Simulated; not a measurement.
The system is WAu.

```
CELL_PARAMETERS angstrom
0.00000 2.74798 2.74798
2.74798 0.00000 2.74798
2.74798 2.74798 0.00000
ATOMIC_POSITIONS crystal
W 0.00000 0.00000 0.00000
Au 0.75000 0.75000 0.75000
```

The cell was built by a generator and needn't be a form met in nature.

- Program: an electronic-structure code
- Task: relaxation of cell and atoms
- Functional: RPBE
- Potentials or basis: built-in PAW
- Cutoff: 420 eV (not typed: the program's choice for these potentials)
- k mesh: 8 × 8 × 8
- Occupations: fermi-dirac, width 0.05 eV
- Spin: no spin polarisation

At the start: volume 20.75 Å³/atom.

Task: Where does the relaxation end?

Result: It ends after 5 steps and the volume is 25.09 Å³/atom (+20.9 %); space group F-43m (No. 216, to 0.05 Å).

The path:
```
step  energy change (eV)  largest force (eV/Å)  volume (Å³)
   1              0.0000                0.0000        41.50
   2             -0.7557                0.0000        47.87
   3             -0.7942                0.0000        49.48
   4             -0.7975                0.0000        50.19
   5             -0.8010                0.0000        50.19
```

Final structure:
```xyz
2
Lattice="0.0000 2.9276 2.9276 2.9276 0.0000 2.9276 2.9276 2.9276 0.0000" Properties=species:S:1:pos:R:3 pbc="T T T"
W     0.0000    0.0000    0.0000
Au    4.3914    4.3914    4.3914
```

Caveat: the volume moved by over 15 %; the plane-wave basis is chosen anew once the cell has moved, so the energies of steps on either side of that aren't comparable; the PAW data sets come from PBE, with cores solved anew for the run's functional, which leaves a small shift of forces and pressure.

The RPBE cell relaxation behind this (2 atoms in its input) took 7.2 s on 2 threads of Arm Neoverse V2, with a peak memory of 0.35 GiB. The command was `dft run input.yaml --threads 2 --pin off --max-ram 5632MiB --backend cpu --events-out ev --progress --plain --runs-dir out`. The host was shared with other jobs. The program was a development build.
